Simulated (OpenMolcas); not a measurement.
# A workflow on Si

Aim: a series of 9 runs (UHF/def2-TZVP, CASSCF(4,4)/def2-TZVP, CASPT2(4,4)/def2-TZVP, CASPT2[IPEA 0](4,4)/def2-TZVP, SC-NEVPT2(4,4)/def2-TZVP, PC-NEVPT2(4,4)/def2-TZVP, MC-PDFT[tPBE](4,4)/def2-TZVP, MC-PDFT[ftPBE](4,4)/def2-TZVP, and more) of Si. 

Program for the calculation: OpenMolcas 26.06.

50 further runs of the same task are left out: 50 set aside as unsound or not needed.

## 1. The energy at UHF/def2-TZVP (run 1)

File input.xyz:

```xyz
1

Si     0.000000     0.000000     0.000000
```

File step1.input:

```
* Si Hartree-Fock

&GATEWAY
  BasLib
  $CurrDir
  Coord
  input.xyz
  Basis
  def2-TZVP
  Group
  NoSym

&SEWARD

&SCF
  UHF
  Spin
  3
  PrOrbitals
  0
```

The basis set def2-TZVP is read from a file made from the Basis Set Exchange's data (not shown).

On the command line:

```sh
$ export MOLCAS_MEM=1860
$ pymolcas step1.input > step1.log
```

Output:

```text
--- Start Module: gateway ---
[...]
--- Stop Module: gateway /rc=_RC_ALL_IS_WELL_ ---
--- Start Module: seward ---
[...]
      Basis functions           37
--- Stop Module: seward /rc=_RC_ALL_IS_WELL_ ---
--- Start Module: scf ---
[...]
       Convergence after  19 Iterations
[...]
::    Total SCF energy                               -288.8507934926
[...]
      Total spin, S                                     1.0050242323
[...]
      Total electronic charge=   14.000000
      Total            charge=   -0.000000
[...]
      Dipole Moment (debye):
      Origin of the operator (angstrom)=    0.0000    0.0000    0.0000
                   X= -3.9219E-16               Y=  2.5333E-16               Z=  5.9239E-17           Total=  4.7064E-16
      Quadrupole Moment (debye*angstrom):
[...]
--- Stop Module: scf /rc=_RC_ALL_IS_WELL_ ---
[...]
```

Wall time 1.2 s (1 thread of INTEL XEON PLATINUM 8581C at 2.30GHz (Emerald Rapids), shared host); peak memory 0.38 GiB.

## 2. The Si atom: a single-point energy at CASSCF(4,4)/def2-TZVP (run 2)

input.xyz is that of step 1.

File step2.inp:

```
&GATEWAY
 BasLib=$CurrDir
 Coord=input.xyz
 Basis=def2-TZVP
 Group=NoSym

&SEWARD

&RASSCF
 FileOrb=$CurrDir/step1.UnaOrb
 Spin=3
 Nactel=4 0 0
 Inactive=5
 Ras2=4
 OrbListing=Nothing
 OrbAppear=Compact
```

The basis set def2-TZVP is read from a file made from the Basis Set Exchange's data (not shown).

On the command line:

```sh
$ export MOLCAS_MEM=1860
$ pymolcas step2.inp > step2.log
```

Output:

```text
--- Start Module: gateway ---
[...]
--- Stop Module: gateway /rc=_RC_ALL_IS_WELL_ ---
--- Start Module: seward ---
[...]
      Basis functions           37
--- Stop Module: seward /rc=_RC_ALL_IS_WELL_ ---
--- Start Module: rasscf ---
[...]
      Number of active orbitals                  4
[...]
      Spin quantum number                      1.0
[...]
      Active orbitals                            4
[...]
      Number of CSFs                            15
[...]
      Number of root(s) required                 1
[...]
      Convergence after  9 iterations
[...]
      printout of CI-coefficients larger than  0.05 for root  1
      energy=    -288.854701
      conf/sym  1111     Coeff  Weight
             1  2uu0   0.99435 0.98873
             6  uduu   0.07122 0.00507
            10  uuud  -0.05815 0.00338
      Natural orbitals and occupation numbers for root  1
      sym 1:   1.987599   1.000000   1.000000   0.012401
      ************************************************************************************************************************
      *                                                    Final results                                                     *
[...]
::    RASSCF root number  1 Total energy:   -288.85470096
[...]
      Total electronic charge=   14.000000
      Total            charge=   -0.000000
[...]
      Dipole Moment (debye):
      Origin of the operator (angstrom)=    0.0000    0.0000    0.0000
                   X= -8.9166E-12               Y= -7.5471E-11               Z=  5.9943E-11           Total=  9.6791E-11
      Quadrupole Moment (debye*angstrom):
[...]
--- Stop Module: rasscf /rc=_RC_ALL_IS_WELL_ ---
[...]
```

Run time: 1.2 s. Hardware: 1 thread of INTEL XEON PLATINUM 8581C at 2.30GHz (Emerald Rapids), shared host; peak memory 0.38 GiB.

Runs 3 to 8 aren't shown in full; the table further down has their settings and results.

## 3. The Si atom: a single-point energy at MRCI(4,4)/def2-TZVP (run 9)

input.xyz is that of step 2.

File step9.input:

```
>>> EXPORT MOLCAS_PRINT=2
&GATEWAY
BasLib
$CurrDir
Coord
input.xyz
Basis
def2-TZVP
Group
NoSym
&SEWARD
&RASSCF
FileOrb
$CurrDir/step2.RasOrb
Spin
3
Nactel
4 0 0
Inactive
5
Ras2
4
OrbListing
Nothing
OrbAppear
Compact
&MOTRA
LumOrb
Frozen
5
&GUGA
Electrons
4
Spin
3
Inactive
0
Active
4
CIAll
1
&MRCI
SDCI
```

The basis set def2-TZVP is read from a file made from the Basis Set Exchange's data (not shown).

Run the same way, it converges to -288.92526 Eh (log not shown).

## 4. The series

```
run                          level   active rule  inactive  energy (Eh)  dipole moment (D) of the reference  wall time
  1                  UHF/def2-TZVP             –         –  -288.850793                                0.00      1.2 s
  2          CASSCF(4,4)/def2-TZVP  full valence         5  -288.854701                                0.00      1.2 s
  3          CASPT2(4,4)/def2-TZVP  full valence         5  -288.906856                                0.00      1.2 s
  4  CASPT2[IPEA 0](4,4)/def2-TZVP  full valence         5  -288.913618                                0.00      1.2 s
  5       SC-NEVPT2(4,4)/def2-TZVP  full valence         5  -288.902050                                0.00      1.1 s
  6       PC-NEVPT2(4,4)/def2-TZVP  full valence         5  -288.902111                                0.00      1.2 s
  7   MC-PDFT[tPBE](4,4)/def2-TZVP  full valence         5  -289.211963                                0.00      1.3 s
  8  MC-PDFT[ftPBE](4,4)/def2-TZVP  full valence         5  -289.279241                                0.00      1.2 s
  9            MRCI(4,4)/def2-TZVP  full valence         5  -288.925259                                0.00      1.3 s
```

## 5. Results

```
                                      quantity          value
                  Si atom, run 9: total energy  -288.92526 Eh
Si atom, run 9: dipole moment (CASSCF density)         0.00 D
```

**Reading.** Below the UHF energy at the same shape and in the same basis (def2-TZVP): CASSCF(4,4) -3.9 mEh; CASPT2(4,4) -56.1 mEh; CASPT2[IPEA 0](4,4) -62.8 mEh; SC-NEVPT2(4,4) -51.3 mEh; PC-NEVPT2(4,4) -51.3 mEh; MRCI(4,4) -74.5 mEh. Active-space methods hold only the correlation inside their space unless a perturbation or CI step follows. All runs together took 11 s, the longest 1.3 s.
